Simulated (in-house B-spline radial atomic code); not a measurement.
**Nd⁺: density, ELF and screening along the radius**

Aim: the shell structure of Nd⁺ in the radial density, the electron localisation function and the screened nuclear charge, under several settings.

The numbers are computed with in-house B-spline radial atomic code version 1 (several methods, spin-polarised, as named in each step; spherical all-electron atom at the radial basis limit), except any that are marked as measured or tabulated.

**1. Starting point**

- element: neodymium (Z = 60)
- charge: +1
- electrons: 59
- configuration: [Xe] 4f4 6s1
- nucleus: point (non-relativistic runs) or finite (X2C runs)

Outer shells as boxes (Hund's rule):

[Xe] 4f4 6s1
```
[Xe] core
4f [↑ ][↑ ][↑ ][↑ ][  ][  ][  ]
6s [↑ ]
```

Where spins are not typed, each open shell is filled with up spins first.

**2. LDA (VWN5), non-rel.**

Settings, as recorded:

```ini
Z = 60
electrons = 59.0
configuration = [Xe] 4f4 6s1
hamiltonian = nr
method = lda,vwn
spin_polarised = True
```

Launch:

```bash
$ python run_scf.py task.json out
```

One command runs all members of the session, one after another, from task.json.

From the run's result record (rounded, not every field):

```text
status: converged
scf [iteration, energy, orbital gradient]:
  - [1, -9259.60943313, 0.597]
  - [2, -9263.09367101, 0.758]
  - [3, -9279.71353041, 0.126]
  - [4, -9280.15551179, 0.0376]
  - [5, -9280.196986, 0.023]
  - [6, -9280.20634404, 0.00403]
  - [7, -9280.20696182, 0.00238]
  - [8, -9280.20718785, 0.000111]
  - [9, -9280.20718807, 1.27e-05]
  - [10, -9280.20718808, 6.36e-07]
  - [11, -9280.20718808, 3.36e-08]
energy [hartree]: {"total": -9280.20718808, "kinetic": 9275.97576966, "nuclear": -21991.0228075, "coulomb": 3643.07817582, "xc": -208.238326047}
orbitals [hartree, bohr; first row names the columns]:
  - ["name", "occ", "eps", "<r>", "<r^2>", "<1/r>", "r_max", "density_at_nucleus", "spin_orbit_zeta"]
  - ["1s up", 1.0, -1509.8986, 0.025317, 0.0008569, 59.42, 0.016781, 67428.0, "-"]
  - ["1s down", 1.0, -1509.8983, 0.025317, 0.0008569, 59.42, 0.016781, 67428.0, "-"]
  - ["2s up", 1.0, -236.81227, 0.10818, 0.01373, 13.753, 0.092191, 7206.6, "-"]
  - ["2s down", 1.0, -236.81011, 0.10818, 0.013729, 13.753, 0.09219, 7206.8, "-"]
  - ["2p up", 3.0, -224.55045, 0.091838, 0.010236, 13.78, 0.071814, "-", 11.218]
  - ["2p down", 3.0, -224.54911, 0.091837, 0.010236, 13.78, 0.071814, "-", 11.218]
  - ["3s up", 1.0, -51.38219, 0.28199, 0.090632, 5.1276, 0.25874, 1486.3, "-"]
  - ["3s down", 1.0, -51.330321, 0.28185, 0.090538, 5.1307, 0.25867, 1488.2, "-"]
  - ["3p up", 3.0, -46.01025, 0.27168, 0.085361, 5.0659, 0.24559, "-", 2.2128]
  - ["3p down", 3.0, -45.962428, 0.27152, 0.085257, 5.0692, 0.2455, "-", 2.2159]
  - ["3d up", 5.0, -35.967851, 0.24268, 0.069226, 4.957, 0.19704, "-", 0.32502]
  - ["3d down", 5.0, -35.932093, 0.24249, 0.069109, 4.9601, 0.19695, "-", 0.32551]
  - ["4s up", 1.0, -10.253779, 0.64045, 0.46264, 2.1743, 0.59519, 345.29, "-"]
  - ["4s down", 1.0, -10.142113, 0.64041, 0.46261, 2.1742, 0.59501, 345.17, "-"]
  - ["4p up", 3.0, -8.2208586, 0.65851, 0.49295, 2.0808, 0.60347, "-", 0.47928]
  - ["4p down", 3.0, -8.1094604, 0.65853, 0.49305, 2.0806, 0.60326, "-", 0.47903]
  - ["4d up", 5.0, -4.6302897, 0.70649, 0.57901, 1.8716, 0.61843, "-", 0.057775]
  - ["4d down", 5.0, -4.5198607, 0.70701, 0.58017, 1.8704, 0.61817, "-", 0.05769]
  - ["5s up", 1.0, -1.5725532, 1.5495, 2.7015, 0.84791, 1.3878, 58.04, "-"]
  - ["5s down", 1.0, -1.5129471, 1.565, 2.7558, 0.83747, 1.398, 56.183, "-"]
  - ["5p up", 3.0, -1.0312021, 1.7527, 3.4892, 0.74402, 1.5229, "-", 0.065824]
  - ["5p down", 3.0, -0.98161132, 1.7736, 3.5713, 0.73293, 1.5389, "-", 0.063143]
  - ["4f up", 4.0, -0.42900846, 1.0113, 1.3642, 1.3202, 0.64557, "-", 0.0047356]
  - ["6s up", 1.0, -0.30549704, 4.121, 18.985, 0.30411, 3.6813, 7.0975, "-"]
sum_r [bohr^k]: {"-1": 366.517, "1": 39.59641, "2": 62.23509}
density_at_nucleus [bohr^-3]: 153055.5
spin_density_at_nucleus [bohr^-3]: 6.966214
mass_velocity [hartree]: -1072.539
darwin [hartree]: 768.1585
radius_at_0.001 [bohr]: 4.635
radius_enclosing_fraction [bohr]: {"0.5": 0.4281, "0.9": 1.592, "0.99": 3.873}
slater [hartree]: {"F0(4f up,4f up)": 0.93004, "F2(4f up,4f up)": 0.42979, "F4(4f up,4f up)": 0.2673, "F6(4f up,4f up)": 0.19164, "F0(4f up,6s up)": 0.28304, "G3(4f up,6s up)": 0.011248, "F0(6s up,6s up)": 0.21841}
```

It took 0.5 s on 1 thread, shared host.

radius_at_0.001 is where the density falls to 0.001 electrons per bohr³.

Fields along the radius, from the same record (one point in 2):

| r (bohr) | 4πr²n (1/bohr) | ELF | screened charge r·V (e) | reduced gradient s | 4πr²(n↑−n↓) |
| --- | --- | --- | --- | --- | --- |
| 0.00509 | 27.08 | 0.9983 | 58.17 | 0.4422 | 0.001195 |
| 0.00801 | 47.38 | 0.9957 | 57.17 | 0.4927 | 0.001983 |
| 0.0126 | 68.44 | 0.9812 | 55.70 | 0.5751 | 0.002437 |
| 0.0199 | 75.91 | 0.8564 | 53.59 | 0.6835 | 0.001434 |
| 0.0313 | 68.51 | 0.3942 | 50.69 | 0.6269 | -0.0005353 |
| 0.0493 | 79.97 | 0.4522 | 46.67 | 0.2933 | 0.001144 |
| 0.0777 | 102.1 | 0.7324 | 41.40 | 0.3750 | 0.002514 |
| 0.122 | 81.44 | 0.3997 | 35.13 | 0.4477 | 0.01500 |
| 0.193 | 87.77 | 0.6198 | 27.80 | 0.2442 | 0.2788 |
| 0.303 | 58.29 | 0.5726 | 20.64 | 0.6093 | 1.373 |
| 0.478 | 36.87 | 0.4294 | 13.83 | 0.1672 | 3.421 |
| 0.753 | 30.98 | 0.6776 | 7.894 | 0.5353 | 3.825 |
| 1.19 | 10.62 | 0.2986 | 4.212 | 0.5464 | 2.240 |
| 1.87 | 5.508 | 0.6947 | 2.087 | 0.7775 | 0.5627 |
| 2.94 | 1.035 | 0.1358 | 1.302 | 1.569 | 0.3095 |
| 4.63 | 0.2708 | 0.6512 | 1.054 | 1.723 | 0.2563 |
| 7.30 | 0.02583 | 0.9892 | 1.002 | 6.477 | 0.02581 |
| 11.5 | 0.0001492 | 0.9578 | 1.000 | 53.96 | 0.0001492 |

**3. PBE, non-rel.**

Settings, as recorded:

```ini
Z = 60
electrons = 59.0
configuration = [Xe] 4f4 6s1
hamiltonian = nr
method = pbe,pbe
spin_polarised = True
```

Main fields:

```text
status: converged
scf [iteration, energy, orbital gradient]:
  - [1, -9265.72278489, 0.74]
  - [2, -9269.46170575, 0.735]
  - [3, -9285.80005072, 0.127]
  - [4, -9286.24938178, 0.0368]
  - [5, -9286.28980482, 0.0223]
  - [6, -9286.29874605, 0.00392]
  - [7, -9286.29937334, 0.00247]
  - [8, -9286.29962001, 0.000227]
  - [9, -9286.29962037, 7.12e-06]
  - [10, -9286.29962038, 7.91e-07]
  - [11, -9286.29962038, 7.44e-08]
energy [hartree]: {"total": -9286.29962037, "kinetic": 9283.35797973, "nuclear": -21998.6038729, "coulomb": 3643.33666661, "xc": -214.390393812}
orbitals [hartree, bohr; first row names the columns]:
  - ["name", "occ", "eps", "<r>"]
  - ["1s up", 1.0, -1511.3053, 0.0253]
  - ["1s down", 1.0, -1511.3051, 0.0253]
  - ["2s up", 1.0, -236.98453, 0.10811]
  - ["2s down", 1.0, -236.98351, 0.10811]
  - ["2p up", 3.0, -224.61827, 0.091812]
  - ["2p down", 3.0, -224.61768, 0.091811]
  - ["3s up", 1.0, -51.427475, 0.28163]
  - ["3s down", 1.0, -51.37713, 0.28147]
  - ["3p up", 3.0, -46.025549, 0.27143]
  - ["3p down", 3.0, -45.979408, 0.27126]
  - ["3d up", 5.0, -35.963594, 0.24255]
  - ["3d down", 5.0, -35.929939, 0.24235]
  - ["4s up", 1.0, -10.283075, 0.63986]
  - ["4s down", 1.0, -10.169141, 0.63969]
  - ["4p up", 3.0, -8.2373621, 0.65809]
  - ["4p down", 3.0, -8.1230976, 0.65793]
  - ["4d up", 5.0, -4.6323633, 0.70619]
  - ["4d down", 5.0, -4.5177001, 0.70643]
  - ["5s up", 1.0, -1.5682231, 1.5506]
  - ["5s down", 1.0, -1.5052807, 1.5677]
  - ["5p up", 3.0, -1.0266857, 1.7518]
  - ["5p down", 3.0, -0.97490542, 1.7741]
  - ["4f up", 4.0, -0.42037018, 1.0126]
  - ["6s up", 1.0, -0.2981892, 4.1738]
sum_r [bohr^k]: {"-1": 366.6434, "1": 39.64462, "2": 62.72839}
```

Wall time 0.28 s (1 thread, shared host).

Fields along the radius, from the same record (one point in 4):

| r (bohr) | 4πr²n (1/bohr) | ELF | screened charge r·V (e) | reduced gradient s | 4πr²(n↑−n↓) |
| --- | --- | --- | --- | --- | --- |
| 0.00511 | 27.28 | 0.9983 | 58.16 | 0.4426 | 0.001169 |
| 0.0127 | 68.81 | 0.9807 | 55.67 | 0.5771 | 0.002372 |
| 0.0315 | 68.43 | 0.3887 | 50.64 | 0.6232 | -0.0005033 |
| 0.0782 | 102.2 | 0.7324 | 41.31 | 0.3781 | 0.001544 |
| 0.194 | 88.00 | 0.6257 | 27.71 | 0.2453 | 0.2802 |
| 0.482 | 37.10 | 0.4466 | 13.71 | 0.1623 | 3.438 |
| 1.20 | 10.44 | 0.3013 | 4.165 | 0.5369 | 2.210 |
| 2.97 | 0.9778 | 0.1251 | 1.299 | 1.592 | 0.3035 |
| 7.38 | 0.02678 | 0.9918 | 1.002 | 6.141 | 0.02677 |

**4. Hartree-Fock, non-rel.**

Settings, as recorded:

```ini
Z = 60
electrons = 59.0
configuration = [Xe] 4f4 6s1
hamiltonian = nr
method = hf
spin_polarised = True
```

Main fields:

```text
status: converged
scf [iteration, energy, orbital gradient]:
  - [1, -9263.51128213, 0.799]
  - [2, -9272.56701012, 0.574]
  - [3, -9282.90592188, 0.151]
  - [4, -9283.58472305, 0.0537]
  - [5, -9283.65342151, 0.0133]
  - [6, -9283.66034482, 0.00924]
  - [7, -9283.66264176, 0.00295]
  - [8, -9283.66297702, 0.000933]
  - [9, -9283.66301071, 0.000174]
  - [10, -9283.66301196, 2.28e-05]
  - [11, -9283.66301198, 2.37e-06]
  - [12, -9283.66301198, 2.38e-07]
energy [hartree]: {"total": -9283.66301198, "kinetic": 9283.66300177, "nuclear": -21999.4549117, "coulomb": 3643.025771, "exact_exchange": -210.896873002}
orbitals [hartree, bohr; first row names the columns]:
  - ["name", "occ", "eps", "<r>"]
  - ["1s up", 1.0, -1527.4247, 0.025298]
  - ["1s down", 1.0, -1527.4241, 0.025298]
  - ["2s up", 1.0, -243.59742, 0.108]
  - ["2s down", 1.0, -243.59553, 0.108]
  - ["2p up", 3.0, -230.4381, 0.091868]
  - ["2p down", 3.0, -230.43781, 0.091866]
  - ["3s up", 1.0, -54.519211, 0.28044]
  - ["3s down", 1.0, -54.432769, 0.28017]
  - ["3p up", 3.0, -48.712474, 0.27068]
  - ["3p down", 3.0, -48.622698, 0.27033]
  - ["3d up", 5.0, -38.031102, 0.2422]
  - ["3d down", 5.0, -37.940041, 0.24164]
  - ["4s up", 1.0, -11.716094, 0.6385]
  - ["4s down", 1.0, -11.495172, 0.63802]
  - ["4p up", 3.0, -9.4405323, 0.65784]
  - ["4p down", 3.0, -9.1964331, 0.65716]
  - ["4d up", 5.0, -5.4053327, 0.70852]
  - ["4d down", 5.0, -5.0849798, 0.70812]
  - ["5s up", 1.0, -1.9443533, 1.5655]
  - ["5s down", 1.0, -1.8550203, 1.5949]
  - ["5p up", 3.0, -1.2424005, 1.7642]
  - ["5p down", 3.0, -1.1724114, 1.7944]
  - ["4f up", 4.0, -0.77001029, 0.95988]
  - ["6s up", 1.0, -0.35381901, 4.4279]
sum_r [bohr^k]: {"-1": 366.6576, "1": 39.82912, "2": 64.8186}
```

It took 0.47 s on 1 thread, shared host.

Fields along the radius, from the same record (one point in 4):

| r (bohr) | 4πr²n (1/bohr) | ELF | screened charge r·V (e) | reduced gradient s | 4πr²(n↑−n↓) |
| --- | --- | --- | --- | --- | --- |
| 0.00518 | 27.80 | 0.9983 | 58.13 | 0.4434 | 0.0009735 |
| 0.0129 | 69.40 | 0.9796 | 55.61 | 0.5805 | 0.001916 |
| 0.0323 | 68.17 | 0.3704 | 50.45 | 0.6068 | -0.0008885 |
| 0.0806 | 102.1 | 0.7302 | 40.92 | 0.3924 | -0.006216 |
| 0.201 | 88.91 | 0.6611 | 27.12 | 0.2599 | 0.3154 |
| 0.502 | 38.35 | 0.5286 | 13.10 | 0.1605 | 3.717 |
| 1.25 | 9.787 | 0.3228 | 3.924 | 0.5170 | 2.070 |
| 3.13 | 0.7520 | 0.08421 | 1.286 | 1.690 | 0.2430 |
| 7.80 | 0.02509 | 0.9998 | 1.002 | 6.300 | 0.02509 |

**5. TPSS, non-rel.**

Settings, as recorded:

```ini
Z = 60
electrons = 59.0
configuration = [Xe] 4f4 6s1
hamiltonian = nr
method = tpss,tpss
spin_polarised = True
```

Main fields:

```text
status: converged
scf [iteration, energy, orbital gradient]:
  - [1, -9286.38940694, 0.0882]
  - [2, -9286.39306886, 0.00238]
  - [3, -9286.39324831, 0.000929]
  - [4, -9286.39326308, 0.000526]
  - [5, -9286.39326337, 0.000244]
  - [6, -9286.39326514, 0.000101]
  - [7, -9286.39326548, 2.72e-05]
  - [8, -9286.39326549, 4.06e-06]
  - [9, -9286.39326549, 3.81e-07]
energy [hartree]: {"total": -9286.39326549, "kinetic": 9283.45789196, "nuclear": -21997.815259, "coulomb": 3642.43482974, "xc": -214.470728225}
orbitals [hartree, bohr; first row names the columns]:
  - ["name", "occ", "eps", "<r>"]
  - ["1s up", 1.0, -1512.5743, 0.025292]
  - ["1s down", 1.0, -1512.574, 0.025292]
  - ["2s up", 1.0, -237.1774, 0.10807]
  - ["2s down", 1.0, -237.17713, 0.10807]
  - ["2p up", 3.0, -224.69759, 0.09181]
  - ["2p down", 3.0, -224.69734, 0.09181]
  - ["3s up", 1.0, -51.540081, 0.28134]
  - ["3s down", 1.0, -51.497953, 0.28119]
  - ["3p up", 3.0, -46.089645, 0.27131]
  - ["3p down", 3.0, -46.049223, 0.27114]
  - ["3d up", 5.0, -35.977624, 0.2426]
  - ["3d down", 5.0, -35.945138, 0.24241]
  - ["4s up", 1.0, -10.34176, 0.63972]
  - ["4s down", 1.0, -10.231429, 0.63955]
  - ["4p up", 3.0, -8.27603, 0.65813]
  - ["4p down", 3.0, -8.1624113, 0.65798]
  - ["4d up", 5.0, -4.6463475, 0.70639]
  - ["4d down", 5.0, -4.5273463, 0.70669]
  - ["5s up", 1.0, -1.5817055, 1.5526]
  - ["5s down", 1.0, -1.5189556, 1.5712]
  - ["5p up", 3.0, -1.035407, 1.7497]
  - ["5p down", 3.0, -0.98317753, 1.7737]
  - ["4f up", 4.0, -0.41469656, 1.0134]
  - ["6s up", 1.0, -0.29315085, 4.2144]
sum_r [bohr^k]: {"-1": 366.6303, "1": 39.68743, "2": 63.05345}
```

Run time: 0.44 s. Hardware: 1 thread, shared host.

Meta-GGA runs start from a PBE run whose iterations are not counted.

Fields along the radius, from the same record (one point in 4):

| r (bohr) | 4πr²n (1/bohr) | ELF | screened charge r·V (e) | reduced gradient s | 4πr²(n↑−n↓) |
| --- | --- | --- | --- | --- | --- |
| 0.00512 | 27.36 | 0.9983 | 58.16 | 0.4426 | 0.001138 |
| 0.0127 | 68.83 | 0.9807 | 55.67 | 0.5771 | 0.002309 |
| 0.0316 | 68.37 | 0.3859 | 50.61 | 0.6215 | -0.0004527 |
| 0.0786 | 102.2 | 0.7326 | 41.25 | 0.3808 | 0.0008771 |
| 0.195 | 88.18 | 0.6313 | 27.63 | 0.2467 | 0.2857 |
| 0.485 | 37.30 | 0.4590 | 13.62 | 0.1598 | 3.461 |
| 1.21 | 10.32 | 0.3053 | 4.119 | 0.5270 | 2.175 |
| 3.00 | 0.9191 | 0.1110 | 1.296 | 1.634 | 0.2940 |
| 7.45 | 0.02597 | 0.9926 | 1.002 | 6.143 | 0.02596 |

**6. SCAN, non-rel.**

Settings, as recorded:

```ini
Z = 60
electrons = 59.0
configuration = [Xe] 4f4 6s1
hamiltonian = nr
method = scan,scan
spin_polarised = True
```

Main fields:

```text
status: converged
scf [iteration, energy, orbital gradient]:
  - [1, -9287.33220113, 0.244]
  - [2, -9287.34684501, 0.00341]
  - [3, -9287.34695649, 0.00139]
  - [4, -9287.34696935, 0.000902]
  - [5, -9287.34697326, 0.000198]
  - [6, -9287.34697311, 0.000179]
  - [7, -9287.34697406, 3.73e-05]
  - [8, -9287.34697407, 1.45e-05]
  - [9, -9287.34697408, 1.12e-06]
  - [10, -9287.34697408, 5.41e-07]
energy [hartree]: {"total": -9287.34697408, "kinetic": 9284.43333773, "nuclear": -21999.2229161, "coulomb": 3642.90397725, "xc": -215.461372948}
orbitals [hartree, bohr; first row names the columns]:
  - ["name", "occ", "eps", "<r>"]
  - ["1s up", 1.0, -1513.5915, 0.025302]
  - ["1s down", 1.0, -1513.5909, 0.025302]
  - ["2s up", 1.0, -238.03162, 0.10805]
  - ["2s down", 1.0, -238.02889, 0.10805]
  - ["2p up", 3.0, -225.4544, 0.091815]
  - ["2p down", 3.0, -225.45271, 0.091814]
  - ["3s up", 1.0, -51.964397, 0.28105]
  - ["3s down", 1.0, -51.90239, 0.28083]
  - ["3p up", 3.0, -46.435284, 0.2712]
  - ["3p down", 3.0, -46.376916, 0.27095]
  - ["3d up", 5.0, -36.192403, 0.2427]
  - ["3d down", 5.0, -36.146982, 0.24243]
  - ["4s up", 1.0, -10.530224, 0.63918]
  - ["4s down", 1.0, -10.391488, 0.63909]
  - ["4p up", 3.0, -8.4182639, 0.65799]
  - ["4p down", 3.0, -8.275792, 0.65786]
  - ["4d up", 5.0, -4.718877, 0.70698]
  - ["4d down", 5.0, -4.5689514, 0.70726]
  - ["5s up", 1.0, -1.5938633, 1.5453]
  - ["5s down", 1.0, -1.5440422, 1.5792]
  - ["5p up", 3.0, -1.0360387, 1.7522]
  - ["5p down", 3.0, -0.9946584, 1.7763]
  - ["4f up", 4.0, -0.42223421, 1.0106]
  - ["6s up", 1.0, -0.30671839, 4.1313]
sum_r [bohr^k]: {"-1": 366.6537, "1": 39.61247, "2": 62.32535}
```

Run time: 0.46 s. Hardware: 1 thread, shared host.

Fields along the radius, from the same record (one point in 4):

| r (bohr) | 4πr²n (1/bohr) | ELF | screened charge r·V (e) | reduced gradient s | 4πr²(n↑−n↓) |
| --- | --- | --- | --- | --- | --- |
| 0.00509 | 27.13 | 0.9983 | 58.16 | 0.4420 | 0.001465 |
| 0.0126 | 68.54 | 0.9813 | 55.70 | 0.5752 | 0.003029 |
| 0.0313 | 68.48 | 0.3928 | 50.69 | 0.6272 | -0.0001392 |
| 0.0778 | 102.3 | 0.7341 | 41.38 | 0.3757 | 0.001082 |
| 0.193 | 87.88 | 0.6211 | 27.80 | 0.2417 | 0.2717 |
| 0.479 | 36.81 | 0.4321 | 13.80 | 0.1609 | 3.424 |
| 1.19 | 10.59 | 0.3009 | 4.216 | 0.5475 | 2.327 |
| 2.95 | 1.010 | 0.1287 | 1.300 | 1.611 | 0.2981 |
| 7.31 | 0.02568 | 0.9924 | 1.002 | 6.591 | 0.02567 |

**7. Results**

| run | total energy (hartree) | highest level (eV) | radius holding 50 / 90 / 99 % (bohr) | radius at n = 0.001 (bohr) | ELF minima on the full grid (bohr) |
| --- | --- | --- | --- | --- | --- |
| LDA (VWN5), non-rel. | -9280.2072 | -8.313 | 0.428 / 1.59 / 3.87 | 4.63 | 0.039, 0.15, 0.38, 1.2, 2.9 |
| PBE, non-rel. | -9286.2996 | -8.114 | 0.428 / 1.59 / 3.90 | 4.64 | 0.040, 0.15, 0.38, 1.2, 3.0 |
| Hartree-Fock, non-rel. | -9283.6630 | -9.628 | 0.429 / 1.59 / 4.07 | 4.68 | 0.041, 0.13, 0.40, 1.00, 3.1 |
| TPSS, non-rel. | -9286.3933 | -7.977 | 0.428 / 1.59 / 3.94 | 4.67 | 0.040, 0.12, 0.39, 1.2, 3.0 |
| SCAN, non-rel. | -9287.3470 | -8.346 | 0.428 / 1.59 / 3.89 | 4.65 | 0.039, 0.15, 0.38, 1.2, 3.0 |

In the first run ELF has 5 minima on the grid, which mark the borders between shells. On the record's full grid the screened charge (r times the electrostatic potential) falls from 59.9 near the nucleus to 1.00 at 14 bohr; far out it tends to the net charge, 1. The radius that holds 99 % of the electrons runs from 3.87 bohr (LDA (VWN5), non-rel.) to 4.07 bohr (Hartree-Fock, non-rel.). The grid is coarse (about 25 % a step), so the places of minima are rough.

Members of this set that are not shown: 2 used exact exchange with fractional occupations of an open shell, which is unsound here.
